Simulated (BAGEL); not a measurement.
# CH6FNSi (SMILES CN[SiH2]F) at HF/3-21G (density fitting with qzvpp-jkfit)

What is the vertical ionisation energy of CH6FNSi at HF/3-21G (density fitting with qzvpp-jkfit)? 

The results are computed with BAGEL 1.2.2.

## 1. The molecule

CH6FNSi has 10 atoms, charge 0, and is taken as a singlet. SMILES: `CN[SiH2]F`. The shape is that of a PBE0-D4/def2-TZVP optimisation. This is one conformer, not always the lowest.

Bond lengths: C1–N2 1.449 Å, N2–Si3 1.693 Å, Si3–F4 1.606 Å, C1–H5 1.096 Å, C1–H6 1.094 Å, C1–H7 1.092 Å, N2–H8 1.007 Å, Si3–H9 1.480 Å, Si3–H10 1.481 Å. Some angles: C1–N2–Si3 125.5°, N2–Si3–F4 114.8°, C1–N2–H8 113.9°, Si3–N2–H8 118.7°, N2–C1–H5 112.9°, N2–C1–H6 111.2°, N2–C1–H7 109.4°, N2–Si3–H9 108.0°, N2–Si3–H10 108.5°, F4–Si3–H9 106.1°.

## 2. A single-point energy at HF/3-21G (density fitting with qzvpp-jkfit)

input.json

```json
{ "bagel": [

{
  "title": "molecule",
  "basis": "3-21g",
  "df_basis": "qzvpp-jkfit",
  "angstrom": "true",
  "geometry": [
    { "atom": "C", "xyz": [      -0.849800,       0.857200,      -0.709100 ] },
    { "atom": "N", "xyz": [      -0.509200,      -0.078400,       0.343000 ] },
    { "atom": "Si", "xyz": [       1.025800,      -0.740400,       0.610900 ] },
    { "atom": "F", "xyz": [       1.444900,      -1.904300,      -0.413400 ] },
    { "atom": "H", "xyz": [      -1.310500,       0.373600,      -1.577700 ] },
    { "atom": "H", "xyz": [      -1.532000,       1.630300,      -0.344200 ] },
    { "atom": "H", "xyz": [       0.055800,       1.360600,      -1.055300 ] },
    { "atom": "H", "xyz": [      -1.307300,      -0.518400,       0.772500 ] },
    { "atom": "H", "xyz": [       1.028500,      -1.356200,       1.956800 ] },
    { "atom": "H", "xyz": [       2.036700,       0.324700,       0.419600 ] }
  ]
},

{
  "title": "hf"
},

{
  "title": "print",
  "file": "orbitals.molden",
  "orbitals": "true"
}

]}
```

Command:

```bash
$ BAGEL_NUM_THREADS=1 BAGEL input.json > input.out
```

Output:

```text
* using 1 threads per process

  ===============================================================
  ===============================================================

  *** Geometry ***

  { "atom" : "C", "xyz" : [     -1.605889,      1.619873,     -1.340005 ] },
  { "atom" : "N", "xyz" : [     -0.962249,     -0.148155,      0.648176 ] },
  { "atom" : "Si", "xyz" : [      1.938481,     -1.399153,      1.154434 ] },
  { "atom" : "F", "xyz" : [      2.730465,     -3.598605,     -0.781213 ] },
  { "atom" : "H", "xyz" : [     -2.476486,      0.706002,     -2.981421 ] },
  { "atom" : "H", "xyz" : [     -2.895060,      3.080821,     -0.650444 ] },
  { "atom" : "H", "xyz" : [      0.105447,      2.571161,     -1.994228 ] },
  { "atom" : "H", "xyz" : [     -2.470439,     -0.979634,      1.459813 ] },
  { "atom" : "H", "xyz" : [      1.943583,     -2.562847,      3.697816 ] },
  { "atom" : "H", "xyz" : [      3.848805,      0.613594,      0.792929 ] },

  Number of auxiliary basis functions:      465

  Since a DF basis is specified, we compute 2- and 3-index integrals:
    o Being stored without compression. Storage requirement is 0.010 GB

  Number of basis functions:       52
  Number of electrons      :       42

    * METHOD: MOLECULE                             0.10

  *** RHF ***

  === Nuclear Repulsion ===
   179.0223737762

      * DIIS with orbital gradients will be used.

  === RHF iteration (3-21g) ===
      0       -481.52416995          0.02504614           0.02
      1       -481.62927192          0.01295503           0.02
      2       -481.66140476          0.00130715           0.02
      3       -481.66196099          0.00020396           0.02
      4       -481.66197453          0.00006712           0.02
      5       -481.66197685          0.00001990           0.02
      6       -481.66197704          0.00000773           0.02
      7       -481.66197707          0.00000175           0.02
      8       -481.66197708          0.00000025           0.02
      9       -481.66197708          0.00000009           0.02
     10       -481.66197708          0.00000004           0.02
     11       -481.66197708          0.00000001           0.02
    * SCF iteration converged.

    * Permanent dipole moment:
           (    0.679647,    -0.563612,    -0.210859) a.u.

    * METHOD: HF                                   0.29

    * METHOD: PRINT                                0.00

  ===============================================================
```

Wall time 0.58 s (1 thread of AMD EPYC 9R45 (Zen 5), shared host).

## 3. The doublet cation at the same level

calc.json

```json
{ "bagel" : [

{
  "title" : "molecule",
  "basis" : "3-21g",
  "df_basis" : "qzvpp-jkfit",
  "angstrom" : true,
  "geometry" : [
    { "atom" : "C", "xyz" : [   -0.849800,    0.857200,   -0.709100 ] },
    { "atom" : "N", "xyz" : [   -0.509200,   -0.078400,    0.343000 ] },
    { "atom" : "Si", "xyz" : [    1.025800,   -0.740400,    0.610900 ] },
    { "atom" : "F", "xyz" : [    1.444900,   -1.904300,   -0.413400 ] },
    { "atom" : "H", "xyz" : [   -1.310500,    0.373600,   -1.577700 ] },
    { "atom" : "H", "xyz" : [   -1.532000,    1.630300,   -0.344200 ] },
    { "atom" : "H", "xyz" : [    0.055800,    1.360600,   -1.055300 ] },
    { "atom" : "H", "xyz" : [   -1.307300,   -0.518400,    0.772500 ] },
    { "atom" : "H", "xyz" : [    1.028500,   -1.356200,    1.956800 ] },
    { "atom" : "H", "xyz" : [    2.036700,    0.324700,    0.419600 ] }
  ]
},
{ "title" : "uhf", "charge" : 1, "nopen" : 1 },
{ "title" : "print", "file" : "orbitals.molden", "orbitals" : true }

]}
```

Command:

```bash
$ BAGEL_NUM_THREADS=1 BAGEL calc.json > calc.out
```

Output:

```text
* using 1 threads per process

  ===============================================================
  ===============================================================

  *** Geometry ***

  { "atom" : "C", "xyz" : [     -1.605889,      1.619873,     -1.340005 ] },
  { "atom" : "N", "xyz" : [     -0.962249,     -0.148155,      0.648176 ] },
  { "atom" : "Si", "xyz" : [      1.938481,     -1.399153,      1.154434 ] },
  { "atom" : "F", "xyz" : [      2.730465,     -3.598605,     -0.781213 ] },
  { "atom" : "H", "xyz" : [     -2.476486,      0.706002,     -2.981421 ] },
  { "atom" : "H", "xyz" : [     -2.895060,      3.080821,     -0.650444 ] },
  { "atom" : "H", "xyz" : [      0.105447,      2.571161,     -1.994228 ] },
  { "atom" : "H", "xyz" : [     -2.470439,     -0.979634,      1.459813 ] },
  { "atom" : "H", "xyz" : [      1.943583,     -2.562847,      3.697816 ] },
  { "atom" : "H", "xyz" : [      3.848805,      0.613594,      0.792929 ] },

  Number of auxiliary basis functions:      465

  Since a DF basis is specified, we compute 2- and 3-index integrals:
    o Being stored without compression. Storage requirement is 0.010 GB

  Number of basis functions:       52
  Number of electrons      :       42

    * METHOD: MOLECULE                             0.10

  *** Open-shell HF ***

  === Nuclear Repulsion ===
   179.0223737762

      * DIIS with orbital gradients will be used.

  === UHF iteration (3-21g) ===
      0       -481.20265422          0.04154195           0.04
      1       -481.31372484          0.02433394           0.04
      2       -481.33944472          0.01439907           0.04
      3       -481.35063422          0.00251050           0.04
      4       -481.35287353          0.00078391           0.04
      5       -481.35313844          0.00016880           0.04
      6       -481.35315151          0.00005512           0.04
      7       -481.35315443          0.00001801           0.04
      8       -481.35315549          0.00000917           0.04
      9       -481.35315576          0.00000450           0.04
     10       -481.35315580          0.00000183           0.04
     11       -481.35315580          0.00000073           0.04
     12       -481.35315580          0.00000040           0.04
     13       -481.35315580          0.00000021           0.04
     14       -481.35315580          0.00000010           0.04
     15       -481.35315580          0.00000006           0.04
     16       -481.35315580          0.00000003           0.04
     17       -481.35315580          0.00000001           0.04
     18       -481.35315580          0.00000001           0.04
    * SCF iteration converged.

    * S^2 (UHF) is 0.7604

    * Permanent dipole moment:
           (    2.008072,    -1.492298,    -0.409942) a.u.

    * METHOD: UHF                                  0.80

    * METHOD: PRINT                                0.00

  ===============================================================
```

Wall time 1.1 s (1 thread of AMD EPYC 9R45 (Zen 5), shared host).

## 4. Outcome

At HF/3-21G (density fitting with qzvpp-jkfit):

| quantity | value |
| --- | --- |
| singlet CH6FNSi: total energy | -481.66198 Eh |
| singlet CH6FNSi: dipole moment | 2.31 D |
| singlet CH6FNSi: HOMO energy | -10.55 eV |
| singlet CH6FNSi: LUMO energy | 5.67 eV |
| singlet CH6FNSi: HOMO–LUMO gap | 16.22 eV |
| doublet cation: total energy | -481.35316 Eh |
| doublet cation: ⟨S²⟩ | 0.760 |
| vertical ionisation energy (to the doublet cation) | 8.403 eV |

What this shows: Removing an electron at fixed nuclei costs 8.40 eV (811 kJ/mol). −ε(HOMO) before ionisation, 10.55 eV, is 2.15 eV above this ionisation energy.
